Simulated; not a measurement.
# BiTe (100): surface energy and levels, part 3 of 4

This session takes BiTe and sets out to cut the (100) surface, relax it and get its surface energy and levels.

DFT PBE, scalar-relativistic, plane waves, PAW. Earlier steps stand in the parts before.

### 7 Relaxing the (100) slab

File input.yaml:

```yaml
crystal:
  lattice:
    - [4.5978828785, 0.0, 0.0]
    - [0.0, 4.5978828785, 0.0]
    - [0.0, 0.0, 24.7535824875]
  atoms:
    - { symbol: Bi, position: [0.0, 0.0, 0.3029864467] }
    - { symbol: Te, position: [0.5, 0.5, 0.3029864467] }
    - { symbol: Bi, position: [0.5, 0.5, 0.4343288156] }
    - { symbol: Te, position: [0.0, 0.0, 0.4343288156] }
    - { symbol: Bi, position: [0.0, 0.0, 0.5656711844] }
    - { symbol: Te, position: [0.5, 0.5, 0.5656711844] }
    - { symbol: Bi, position: [0.5, 0.5, 0.6970135533] }
    - { symbol: Te, position: [0.0, 0.0, 0.6970135533] }
basis:
  ecutwfc: 420
kpoints:
  mp_grid: { grid: [8, 8, 1] }
hamiltonian:
  xc: pbe
scf:
  occupations: { method: gaussian, width: 0.1 }
output:
  forces: true
  eigenvalues: true
relax:
  adjacent_minimum: "off"
  f_tol: 0.02
  max_steps: 60
efield:
  axis: 3
  dipole_correction: true
  ramp_width: 0.04
```

Run with:

```sh
$ dft run input.yaml --threads 4 --pin off --max-ram 10240MiB --backend cpu --events-out ev --progress --plain --runs-dir out
```

What it wrote:

```text
Warning: RAYON_NUM_THREADS=4 ignored (pool sized by the plan → 4); use --threads N
Engine: dft, aarch64-unknown-linux-gnu
Pseudopotentials: kind: paw
Pseudopotential: Bi, paw, valence charge 15, recommended cutoff 420 eV (normal), Bi.paw
Pseudopotential: Te, paw, valence charge 16, recommended cutoff 420 eV (normal), Te.paw
Functional definition: PBE
  parameter kappa = 0.804
  parameter beta = 0.06672455060314922
  exchange = pbe_x(kappa = kappa, mu = beta*pi^2/3)
  correlation = pbe_c(beta = beta)
Crystal: 8 atoms, lattice volume = 523.304 Å³
Basis set: ecut = 420 eV, 10243 PW (Γ), exchange–correlation on 64×64×360 points (8 copies of the dense FFT grid, shifted against one another)
Bands: 75, of which v1, the nominal top of the filled ones, is band 62 counted from 1 (61 counted from 0)
Symmetry: 8 space group operations
k-points: 15 of 64
Non-local potential: Bi, projectors of the file, l = 0: 2, l = 1: 2, l = 2: 2, l = 3: 2
Non-local potential: Te, projectors of the file, l = 0: 2, l = 1: 2, l = 2: 2, l = 3: 2
PAW form: soft (Blöchl's): semilocal exchange-correlation on the pseudo side does not see the compensation charge
PAW one-centre angular grid: Bi, 590 points (default); XC on 64 Gauss nodes
PAW one-centre angular grid: Te, 590 points (default); XC on 64 Gauss nodes
Initial density: superposition of atomic densities (neutral atoms: chi_scale 0, normalization atom), corrected by the library's trained network
Initial wavefunctions: pseudopotential atomic-orbital guess
Functional: x = pbe(κ = 0.804, μ = 0.2195149727645171), c = pbe(β = 0.06672455060314922)
SCF iter   1: F=—  HF=-77506.083779 eV  |F-HF|=—  |Δ(HF+E_count)|=         —  Δρ=1.44e-3  dr2=3.03e-2  ethr=1.77e-3  p=0.000 e·Å  D=9.15e-14 V/Å  ΔV_dip=-0.00 eV  dr2_dipole=1.74e-7  V_vac-E_F(+/−)=4.30/4.30 eV  ⟨swp⟩=9.6  Hψ=5063  notcnv=0  defer=1
efield: sawtooth ramp at fractional position 0.9800 (placed from the atoms, in the widest stretch of the axis that holds none; the zero of the levels goes with the place), width 0.0400; the density the first Hamiltonian is built on has a dipole p = 0.000 e·Å; the dipole correction subtracts the counter field D = 9.15e-14 V/Å, which shifts the + side's vacuum level by -0.00 eV against the − side's; the planar-averaged density in the ramp window peaks in size at 5.3e-5 e/Å³
preconditioner: auto → LDOS  [metal: Δε(μ)=0.025 eV  Ē_g=8.068 eV  σ=0.100 eV  W_gap=0.14  n_scr=96 (ndim 8)  ℏωp=10.8 eV  f_vac=0.447  D(μ)=7.19/eV (n_scr^D=40)  β→1.0]
SCF iter   2: F=—  HF=-77506.081894 eV  |F-HF|=—  |Δ(HF+E_count)|=   1.89e-3  Δρ=6.20e-4  dr2=2.53e-3  ethr=2.44e-5  p=0.000 e·Å  D=8.81e-6 V/Å  ΔV_dip=-0.00 eV  dr2_dipole=8.89e-9  V_vac-E_F(+/−)=4.25/4.25 eV  ⟨swp⟩=2.5  Hψ=2252  notcnv=0  defer=22
SCF iter   3: F=—  HF=-77506.081625 eV  |F-HF|=—  |Δ(HF+E_count)|=   2.69e-4  Δρ=3.73e-4  dr2=8.20e-4  ethr=2.04e-6  p=0.000 e·Å  D=2.83e-6 V/Å  ΔV_dip=-0.00 eV  dr2_dipole=1.12e-7  V_vac-E_F(+/−)=4.24/4.24 eV  ⟨swp⟩=2.0  Hψ=1979  notcnv=0  defer=22
SCF iter   4: F=—  HF=-77506.081383 eV  |F-HF|=—  |Δ(HF+E_count)|=   2.43e-4  Δρ=1.12e-4  dr2=1.01e-4  ethr=6.61e-7  p=0.000 e·Å  D=6.71e-7 V/Å  ΔV_dip=-0.00 eV  dr2_dipole=2.04e-8  V_vac-E_F(+/−)=4.23/4.23 eV  ⟨swp⟩=2.0  Hψ=1971  notcnv=0  defer=22
SCF iter   5: F=—  HF=-77506.081358 eV  |F-HF|=—  |Δ(HF+E_count)|=   2.44e-5  Δρ=4.50e-5  dr2=1.73e-5  ethr=8.11e-8  p=0.000 e·Å  D=3.07e-8 V/Å  ΔV_dip=-0.00 eV  dr2_dipole=1.97e-10  V_vac-E_F(+/−)=4.23/4.23 eV  ⟨swp⟩=2.0  Hψ=1676  notcnv=0  defer=22
SCF iter   6: F=-77506.081356 eV  HF=-77506.081357 eV  |F-HF|=9.15e-7  |Δ(HF+E_count)|=   1.67e-6  Δρ=1.09e-5  dr2=1.55e-6  ethr=8.06e-9  p=-0.000 e·Å  D=-1.16e-7 V/Å  ΔV_dip=0.00 eV  dr2_dipole=2.36e-11  V_vac-E_F(+/−)=4.23/4.23 eV  ⟨swp⟩=13.9  Hψ=5739  notcnv=0
SCF 1 converged in 6 iterations: F = -77506.081356 eV  dr2 = 1.55e-6
relax step   1: F+E_penalty+E_count = -77506.08135582 eV  Δ(F+E_penalty+E_count) = +0.000e0 eV  max|allowed force component| = 4.646e-1 eV/Å  Δτ_max = 0.0000 Å  (6 SCF iters, dr2 threshold 1.00e-5 eV, accepted)
Initial density: handed on by an earlier stage of this run
Initial wavefunctions: those handed on with the density
iter 1 solved again at ethr=6.07e-5 eV; its pass at ethr=3.10e-3 eV (dr2=7.52e-2 eV) is discarded
SCF iter   1: F=—  HF=-77506.246749 eV  |F-HF|=—  |Δ(HF+E_count)|=         —  Δρ=2.46e-3  dr2=8.60e-2  ethr=6.07e-5  p=-0.000 e·Å  D=-1.16e-7 V/Å  ΔV_dip=0.00 eV  dr2_dipole=3.57e-12  V_vac-E_F(+/−)=4.18/4.18 eV  ⟨swp⟩=2.1  Hψ=4105  notcnv=0  defer=69
efield: sawtooth ramp at fractional position 0.9800 (handed on by an earlier solve), width 0.0400; the density the first Hamiltonian is built on has a dipole p = -0.000 e·Å; the dipole correction subtracts the counter field D = -1.16e-7 V/Å, which shifts the + side's vacuum level by +0.00 eV against the − side's; the planar-averaged density in the ramp window peaks in size at 1.3e-6 e/Å³
preconditioner: auto → LDOS  [metal: Δε(μ)=0.082 eV  Ē_g=8.164 eV  σ=0.100 eV  W_gap=0.42  n_scr=96 (ndim 8)  ℏωp=10.8 eV  f_vac=0.457  D(μ)=4.35/eV (n_scr^D=8)  β→1.0]
SCF iter   2: F=—  HF=-77506.241435 eV  |F-HF|=—  |Δ(HF+E_count)|=   5.31e-3  Δρ=6.94e-4  dr2=1.82e-2  ethr=6.07e-5  p=0.000 e·Å  D=6.28e-8 V/Å  ΔV_dip=-0.00 eV  dr2_dipole=3.30e-12  V_vac-E_F(+/−)=4.01/4.01 eV  ⟨swp⟩=2.0  Hψ=1210  notcnv=0  defer=69
SCF iter   3: F=—  HF=-77506.240754 eV  |F-HF|=—  |Δ(HF+E_count)|=   6.81e-4  Δρ=3.23e-4  dr2=1.61e-3  ethr=1.46e-5  p=0.000 e·Å  D=3.05e-9 V/Å  ΔV_dip=-0.00 eV  dr2_dipole=6.76e-12  V_vac-E_F(+/−)=4.03/4.03 eV  ⟨swp⟩=2.0  Hψ=1954  notcnv=0  defer=69
SCF iter   4: F=—  HF=-77506.240616 eV  |F-HF|=—  |Δ(HF+E_count)|=   1.38e-4  Δρ=1.22e-4  dr2=1.26e-4  ethr=1.30e-6  p=0.000 e·Å  D=1.07e-7 V/Å  ΔV_dip=-0.00 eV  dr2_dipole=1.51e-11  V_vac-E_F(+/−)=4.02/4.02 eV  ⟨swp⟩=2.0  Hψ=2028  notcnv=0  defer=70
SCF iter   5: F=-77506.240588 eV  HF=-77506.240588 eV  |F-HF|=8.76e-7  |Δ(HF+E_count)|=   2.86e-5  Δρ=2.19e-5  dr2=3.12e-6  ethr=1.09e-8  p=0.000 e·Å  D=5.00e-8 V/Å  ΔV_dip=-0.00 eV  dr2_dipole=1.21e-14  V_vac-E_F(+/−)=4.02/4.02 eV  ⟨swp⟩=11.9  Hψ=6319  notcnv=0
SCF 2 converged in 5 iterations: F = -77506.240588 eV  dr2 = 3.12e-6
relax step   2: F+E_penalty+E_count = -77506.24058848 eV  Δ(F+E_penalty+E_count) = -1.592e-1 eV  max|allowed force component| = 1.206e-1 eV/Å  Δτ_max = 0.1943 Å  (5 SCF iters, dr2 threshold 1.35e-5 eV, accepted)
SCF iter   1: F=—  HF=-77506.251837 eV  |F-HF|=—  |Δ(HF+E_count)|=         —  Δρ=9.54e-4  dr2=6.94e-3  ethr=1.27e-4  p=0.000 e·Å  D=4.99e-8 V/Å  ΔV_dip=-0.00 eV  dr2_dipole=1.28e-12  V_vac-E_F(+/−)=4.00/4.00 eV  ⟨swp⟩=4.3  Hψ=2662  notcnv=0  defer=88
efield: sawtooth ramp at fractional position 0.9800 (handed on by an earlier solve), width 0.0400; the density the first Hamiltonian is built on has a dipole p = 0.000 e·Å; the dipole correction subtracts the counter field D = 4.99e-8 V/Å, which shifts the + side's vacuum level by -0.00 eV against the − side's; the planar-averaged density in the ramp window peaks in size at 1.3e-6 e/Å³
preconditioner: auto → LDOS  [metal: Δε(μ)=0.062 eV  Ē_g=8.125 eV  σ=0.100 eV  W_gap=0.31  n_scr=96 (ndim 8)  ℏωp=10.8 eV  f_vac=0.454  D(μ)=4.25/eV (n_scr^D=8)  β→1.0]
SCF iter   2: F=—  HF=-77506.252084 eV  |F-HF|=—  |Δ(HF+E_count)|=   2.47e-4  Δρ=2.22e-4  dr2=1.49e-3  ethr=5.60e-6  p=-0.000 e·Å  D=-5.36e-8 V/Å  ΔV_dip=0.00 eV  dr2_dipole=2.34e-11  V_vac-E_F(+/−)=3.99/3.99 eV  ⟨swp⟩=2.1  Hψ=1598  notcnv=0  defer=88
SCF iter   3: F=—  HF=-77506.252031 eV  |F-HF|=—  |Δ(HF+E_count)|=   5.29e-5  Δρ=8.03e-5  dr2=6.87e-5  ethr=1.20e-6  p=-0.000 e·Å  D=-1.12e-7 V/Å  ΔV_dip=0.00 eV  dr2_dipole=8.26e-12  V_vac-E_F(+/−)=3.98/3.98 eV  ⟨swp⟩=2.5  Hψ=1560  notcnv=0  defer=88
SCF iter   4: F=—  HF=-77506.251990 eV  |F-HF|=—  |Δ(HF+E_count)|=   4.03e-5  Δρ=3.92e-5  dr2=8.45e-6  ethr=5.54e-8  p=0.000 e·Å  D=4.93e-8 V/Å  ΔV_dip=-0.00 eV  dr2_dipole=1.88e-12  V_vac-E_F(+/−)=3.98/3.98 eV  ⟨swp⟩=2.0  Hψ=1968  notcnv=0  defer=88
SCF iter   5: F=-77506.251988 eV  HF=-77506.251988 eV  |F-HF|=3.73e-8  |Δ(HF+E_count)|=   2.16e-6  Δρ=5.97e-6  dr2=2.93e-7  ethr=7.34e-10  p=-0.000 e·Å  D=-3.54e-9 V/Å  ΔV_dip=0.00 eV  dr2_dipole=1.50e-13  V_vac-E_F(+/−)=3.98/3.98 eV  ⟨swp⟩=12.2  Hψ=6274  notcnv=0
SCF 3 converged in 5 iterations: F = -77506.251988 eV  dr2 = 2.93e-7
relax step   3: F+E_penalty+E_count = -77506.25198809 eV  Δ(F+E_penalty+E_count) = -1.140e-2 eV  max|allowed force component| = 1.800e-2 eV/Å  Δτ_max = 0.0619 Å  (5 SCF iters, dr2 threshold 9.10e-7 eV, accepted)
iter 1 solved again at ethr=2.36e-10 eV; its pass at ethr=3.10e-3 eV (dr2=2.92e-7 eV) is discarded
SCF iter   1: F=—  HF=-77506.252124 eV  |F-HF|=—  |Δ(HF+E_count)|=         —  Δρ=5.98e-6  dr2=2.93e-7  ethr=2.36e-10  p=-0.000 e·Å  D=-3.54e-9 V/Å  ΔV_dip=0.00 eV  dr2_dipole=2.11e-14  V_vac-E_F(+/−)=3.98/3.98 eV  ⟨swp⟩=1.0  Hψ=2730  notcnv=0
efield: sawtooth ramp at fractional position 0.9800 (handed on by an earlier solve), width 0.0400; the density the first Hamiltonian is built on has a dipole p = -0.000 e·Å; the dipole correction subtracts the counter field D = -3.54e-9 V/Å, which shifts the + side's vacuum level by +0.00 eV against the − side's; the planar-averaged density in the ramp window peaks in size at 1.3e-6 e/Å³
preconditioner: auto → LDOS  [metal: Δε(μ)=0.064 eV  Ē_g=8.122 eV  σ=0.100 eV  W_gap=0.32  n_scr=96 (ndim 8)  ℏωp=10.8 eV  f_vac=0.455  D(μ)=4.20/eV (n_scr^D=8)  β→1.0]
SCF iter   2: F=—  HF=-77506.251988 eV  |F-HF|=—  |Δ(HF+E_count)|=   1.36e-4  Δρ=4.17e-6  dr2=3.28e-7  ethr=2.36e-10  p=-0.000 e·Å  D=-5.84e-10 V/Å  ΔV_dip=0.00 eV  dr2_dipole=3.71e-14  V_vac-E_F(+/−)=3.98/3.98 eV  ⟨swp⟩=2.0  Hψ=1969  notcnv=0
SCF iter   3: F=-77506.251988 eV  HF=-77506.251988 eV  |F-HF|=1.99e-8  |Δ(HF+E_count)|=   3.20e-8  Δρ=1.26e-6  dr2=2.70e-8  ethr=8.06e-11  p=-0.000 e·Å  D=-4.59e-9 V/Å  ΔV_dip=0.00 eV  dr2_dipole=1.48e-17  V_vac-E_F(+/−)=3.98/3.98 eV  ⟨swp⟩=5.3  Hψ=4687  notcnv=0
SCF 4 converged in 3 iterations: F = -77506.251988 eV  dr2 = 2.70e-8
relax step   4: F+E_penalty+E_count = -77506.25198825 eV  Δ(F+E_penalty+E_count) = -1.540e-7 eV  max|allowed force component| = 1.796e-2 eV/Å  Δτ_max = 0.0000 Å  (3 SCF iters, accepted)
SCF converged after 3 iterations
Free energy (F): -77506.251988 eV
Harris-Foulkes:  -77506.251988 eV  (|F-HF|=1.99e-8)
Internal energy: -77506.230971 eV  (E = F + TS)
E sigma→0 (E₀):  -77506.241480 eV
Entropy (-TS):   -0.021017 eV (-2.627 meV/atom)
Fermi energy:    3.166427 eV
Dipole field:    D = -0.000000 V/Å  (p = -0.000000 e·Å, saw-weighted, corrected)
Work function:   Φ+ = 3.9761 eV   Φ− = 3.9761 eV
Levels:          The Fermi level and band energies are counted from a zero that moves with the ramp; work functions are not
--- Per-component energies (eV) ---
  E_band       = -2277.150688
  E_kinetic    = 1924.332443
  E_local      = -76745.091753  (includes V_loc(G=0)·N_el)
  E_nonlocal   = 999.368153
  E_hartree    = 37598.348601
  E_xc         = -1099.938252
  E_vxc        = -989.836970  (∫ρ·V_xc dr)
  E_paw        = -61300.475981  (= ΣΔE_a)
  E_vpaw       = -2662.641339  (= ΣTr[D̂ρ^β])
  E_aug_tail   = -0.002434  (compensation charges beyond the density's cutoff)
  E_efield     = 0.000000  (sawtooth field / dipole correction)
  E_vefield    = 0.000000  (∫n·V_field dr)
  E_ewald      = 21117.228251
  E_smearing   = -0.021017  (= −TS)
  E_closure    = -0.000000  (closes the sum)
  Σ components = -77506.251988   (vs F -77506.251988, Δ=0.00e0)
--- Forces (eV/Å), atoms counted from 1 ---
  atom   1  Bi     0.00000000     0.00000000    -0.00202463
  atom   2  Te    -0.00000000     0.00000000    -0.00365298
  atom   3  Bi    -0.00000000     0.00000000     0.00675225
  atom   4  Te    -0.00000000     0.00000000     0.01796340
  atom   5  Bi    -0.00000000     0.00000000    -0.00675103
  atom   6  Te     0.00000000     0.00000000    -0.01796410
  atom   7  Bi     0.00000000     0.00000000     0.00202527
  atom   8  Te    -0.00000000     0.00000000     0.00365152
  max |Σ_I F_I| component: 2.95e-7 eV/Å
--- Band table (eV; the first three rows and the last of 15) ---
  k-point 0: bands = ["-34.1673", "-34.1672", "-34.1607", "-34.1607", "-34.1606", "-34.1606", "-34.1453", "-34.1452", "-34.1452", "-34.1452", "-33.9907", "-33.9907", "-33.9902", "-33.9902", "-33.9613", "-33.9613", "-33.9613", "-33.9613", "-33.9553", "-33.9553", "-20.0362", "-20.0316", "-20.0167", "-20.0167", "-20.0126", "-20.0126", "-20.0125", "-20.0125", "-20.0101", "-20.0100", "-20.0074", "-20.0060", "-20.0057", "-20.0039", "-20.0029", "-20.0028", "-19.9901", "-19.9901", "-19.9900", "-19.9900", "-10.2011", "-9.9557", "-9.0184", "-8.6662", "-6.7615", "-6.5433", "-5.5257", "-5.1809", "-1.8752", "-0.7213", "-0.7068", "-0.7068", "-0.4660", "-0.4660", "0.3002", "0.3002", "0.5748", "0.5748", "1.1583", "1.6461", "2.6630", "3.8227", "5.2980", "5.2980", "5.4387", "5.4387", "5.4560", "5.5729", "5.8991", "6.3056", "6.3056", "6.4168", "6.5183", "6.5183", "6.8487"]
  k-point 1: bands = ["-34.1672", "-34.1672", "-34.1608", "-34.1607", "-34.1606", "-34.1606", "-34.1453", "-34.1452", "-34.1451", "-34.1451", "-33.9907", "-33.9907", "-33.9901", "-33.9901", "-33.9613", "-33.9613", "-33.9613", "-33.9613", "-33.9552", "-33.9552", "-20.0355", "-20.0312", "-20.0169", "-20.0167", "-20.0131", "-20.0130", "-20.0118", "-20.0117", "-20.0106", "-20.0105", "-20.0066", "-20.0063", "-20.0053", "-20.0048", "-20.0025", "-20.0024", "-19.9904", "-19.9904", "-19.9901", "-19.9900", "-10.1104", "-9.8654", "-8.9280", "-8.5776", "-6.9630", "-6.7442", "-5.7388", "-5.3931", "-1.7937", "-0.6365", "-0.5833", "-0.5660", "-0.3431", "-0.3252", "0.4211", "0.4611", "0.6921", "0.7473", "1.0191", "1.6852", "2.5666", "3.8954", "4.6939", "4.7664", "4.8112", "4.9250", "5.3221", "5.6934", "5.7772", "5.7871", "6.0289", "6.2106", "6.3401", "6.4742", "6.9892"]
  k-point 2: bands = ["-34.1672", "-34.1671", "-34.1608", "-34.1607", "-34.1607", "-34.1606", "-34.1452", "-34.1452", "-34.1450", "-34.1449", "-33.9907", "-33.9907", "-33.9900", "-33.9900", "-33.9614", "-33.9614", "-33.9613", "-33.9613", "-33.9552", "-33.9552", "-20.0337", "-20.0305", "-20.0171", "-20.0168", "-20.0146", "-20.0141", "-20.0117", "-20.0117", "-20.0102", "-20.0102", "-20.0076", "-20.0071", "-20.0046", "-20.0035", "-20.0011", "-20.0011", "-19.9911", "-19.9911", "-19.9900", "-19.9900", "-9.8424", "-9.5986", "-8.6617", "-8.3218", "-7.4709", "-7.2572", "-6.2784", "-5.9308", "-1.5428", "-0.3823", "-0.2194", "-0.1784", "0.0181", "0.0626", "0.6000", "0.7684", "0.9106", "1.0205", "1.1808", "1.6173", "2.5005", "3.5913", "3.7223", "3.7250", "3.8850", "4.1282", "4.6431", "4.6966", "4.8026", "4.9844", "4.9880", "6.3185", "7.0208", "7.1003", "7.3191"]
  k-point 14: bands = ["-34.1669", "-34.1669", "-34.1609", "-34.1609", "-34.1607", "-34.1607", "-34.1455", "-34.1455", "-34.1443", "-34.1443", "-33.9910", "-33.9910", "-33.9893", "-33.9893", "-33.9614", "-33.9614", "-33.9614", "-33.9614", "-33.9549", "-33.9549", "-20.0300", "-20.0300", "-20.0192", "-20.0192", "-20.0189", "-20.0189", "-20.0161", "-20.0161", "-20.0137", "-20.0137", "-20.0014", "-20.0014", "-19.9958", "-19.9958", "-19.9957", "-19.9957", "-19.9915", "-19.9915", "-19.9914", "-19.9914", "-8.5239", "-8.5239", "-8.2455", "-8.2455", "-7.2657", "-7.2657", "-6.9157", "-6.9157", "-2.3074", "-2.3074", "-2.0420", "-2.0420", "-1.2343", "-1.2343", "-0.8952", "-0.8952", "-0.2881", "-0.2881", "0.8710", "0.8710", "3.7888", "3.7888", "5.5318", "5.5318", "5.7092", "5.7092", "6.5618", "6.5618", "6.7155", "6.7155", "7.0113", "7.0113", "7.7606", "7.7606", "8.0238"]
--- Relaxed structure (4 steps of the walk, 4 accepted, 0 SCFs on fresh bases) ---
  F+E_penalty+E_count = -77506.25198825 eV   max|allowed force component| = 1.796e-2 eV/Å
  atoms:
    - { symbol: Bi, position: [3.027024641337321e-36, 0.0, 0.30327348147075556] }
    - { symbol: Te, position: [0.49999999999999994, 0.49999999999999994, 0.3088369671489314] }
    - { symbol: Bi, position: [0.49999999999999994, 0.49999999999999994, 0.43377133861913575] }
    - { symbol: Te, position: [8.753756827753723e-36, 0.0, 0.4267259120738965] }
    - { symbol: Bi, position: [-8.26291725236466e-36, 0.0, 0.5662286497822152] }
    - { symbol: Te, position: [0.49999999999999994, 0.49999999999999994, 0.5732740918667888] }
    - { symbol: Bi, position: [0.49999999999999994, 0.49999999999999994, 0.6967265051848974] }
    - { symbol: Te, position: [-3.96783977524721e-35, 0.0, 0.6911630538533793] }
```

Wall time 48 s (4 threads of Arm Neoverse V2, shared host); peak memory 1.3 GiB.

The steps of the relaxation:

| step | energy from step 1 (eV/cell) | largest force component (eV/Å) |
| --- | --- | --- |
| 1 | 0.0000 | 0.4646 |
| 2 | -0.1592 | 0.1206 |
| 3 | -0.1706 | 0.0180 |
| 4 | -0.1706 | 0.0180 |

Step 1 is the start.

Read from this run: work function 3.98 eV.

Plane-averaged electrostatic potential energy of an electron across the slab, counted from the Fermi level:

(z (Å), V (eV)): (1.65, 3.98), (2.20, 3.98), (2.48, 3.98), (3.03, 3.98), (3.30, 3.97), (3.85, 3.97), (4.40, 3.96), (4.68, 3.94), (5.23, 3.83), (5.50, 3.69), (6.05, 2.82), (6.60, -0.82), (6.88, -5.38), (7.43, -9.97), (7.70, -8.97), (8.25, -4.62), (8.53, -1.24), (9.08, 2.18), (9.63, -0.51), (9.90, -3.71), (10.45, -8.43), (10.73, -9.87), (11.28, -6.97), (11.83, 0.94), (12.10, 2.28), (12.65, 2.28), (12.93, 0.94), (13.48, -6.97), (14.03, -9.87), (14.30, -8.43), (14.85, -3.71), (15.13, -0.51), (15.68, 2.18), (16.23, -1.24), (16.50, -4.62), (17.05, -8.97), (17.33, -9.97), (17.88, -5.38), (18.15, -0.82), (18.70, 2.82), (19.25, 3.69), (19.53, 3.83), (20.08, 3.94), (20.35, 3.96), (20.90, 3.97), (21.45, 3.97), (21.73, 3.98), (22.28, 3.98), (22.55, 3.98), (23.10, 3.98)

(Continued in part 4 of 4.)
